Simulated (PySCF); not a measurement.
# TaSF3 (SMILES [F][Ta]([F])([F])=[S]): HF/ANO-RCC-VDZ (sfX2C)

What is the vertical ionisation energy of TaSF3 at HF/ANO-RCC-VDZ (sfX2C)? Input form: a Python script.

The results are computed with PySCF 2.14.0.

## (1) The molecule

TaSF3: 5 atoms, total charge 0, spin state singlet. As SMILES, `[F][Ta]([F])([F])=[S]`. The shape comes from GFN2-xTB, which is rough for such elements, and wasn't checked as a minimum.

Bond lengths: Ta1–S2 2.238 Å, Ta1–F3 1.846 Å, Ta1–F4 1.848 Å, Ta1–F5 1.846 Å. Angles: S2–Ta1–F3 101.1°, S2–Ta1–F4 101.4°, S2–Ta1–F5 101.2°, F3–Ta1–F4 116.3°, F3–Ta1–F5 116.6°, F4–Ta1–F5 116.1°.

## (2) The energy at HF/ANO-RCC-VDZ (sfX2C)

calc.py reads:

```python
from pyscf import gto, scf

mol = gto.M(
    atom=[
    ('Ta', (0.000190, 0.000920, -0.232280)),
    ('S', (0.011700, -0.018780, 2.005450)),
    ('F', (1.809760, 0.011980, -0.596790)),
    ('F', (-0.912900, 1.569790, -0.577650)),
    ('F', (-0.908740, -1.563900, -0.598740)),
],
    spin=0,
    verbose=3,
    charge=0,
    basis='ano-rcc-vdz',
    max_memory=1860,
)

myscf = scf.RHF(mol)
myscf = myscf.x2c()
myscf.conv_tol = 1e-10
myscf.kernel()
if not myscf.converged:
    myscf = myscf.newton().run(myscf.mo_coeff, myscf.mo_occ)

etot = myscf.e_tot
print('E = %.10f Eh' % etot)
```

Launch:

```sh
$ OMP_NUM_THREADS=1 python calc.py
```

What it wrote:

```text
converged SCF energy = -16299.0855550367
E = -16299.0855550367 Eh
```

Run time: 32 s. Hardware: 1 thread of Arm Neoverse V2, shared host; peak memory 0.28 GiB.

## (3) The doublet cation, same level

input.py reads:

```python
from pyscf import gto

system = gto.M(
    atom='''
Ta     0.000190     0.000920    -0.232280
S      0.011700    -0.018780     2.005450
F      1.809760     0.011980    -0.596790
F     -0.912900     1.569790    -0.577650
F     -0.908740    -1.563900    -0.598740
''',
    verbose=3,
    basis='ano-rcc-vdz',
    spin=1,
    max_memory=1860,
    charge=1,
)

mf = system.UHF()
mf = mf.sfx2c1e()
mf.conv_tol = 1e-10
mf.kernel()
if not mf.converged:
    mf = mf.newton().run(mf.mo_coeff, mf.mo_occ)

e_tot = mf.e_tot
print('E = %.10f Eh' % e_tot)
```

Launch:

```sh
$ OMP_NUM_THREADS=1 python input.py
```

What it wrote:

```text
converged SCF energy = -16298.7218764289  <S^2> = 0.78392225  2S+1 = 2.0336393
E = -16298.7218764289 Eh
```

Wall time 35 s (1 thread of Arm Neoverse V2, shared host); peak memory 0.29 GiB.

## (4) Outcome

Level: HF/ANO-RCC-VDZ (sfX2C).

| quantity | value |
| --- | --- |
| singlet TaSF3: total energy | -16299.08556 Eh |
| singlet TaSF3: dipole moment | 2.83 D |
| singlet TaSF3: HOMO energy | -11.15 eV |
| singlet TaSF3: LUMO energy | -0.13 eV |
| singlet TaSF3: HOMO–LUMO gap | 11.02 eV |
| doublet cation: total energy | -16298.72188 Eh |
| doublet cation: HOMO energy (highest over α and β) | -17.89 eV |
| doublet cation: LUMO energy (lowest over α and β) | -9.13 eV |
| doublet cation: ⟨S²⟩ | 0.784 |
| vertical ionisation energy (to the doublet cation) | 9.896 eV |

What this shows: The vertical ionisation energy comes to 9.90 eV (228 kcal/mol). −ε(HOMO) before ionisation, 11.15 eV, is 1.25 eV above this ionisation energy. Mulliken charges (singlet TaSF3) run from -0.55 on F4 to +1.65 on Ta1. Mulliken charges (doublet cation) run from -0.46 on F4 to +1.87 on Ta1; they depend strongly on the basis.
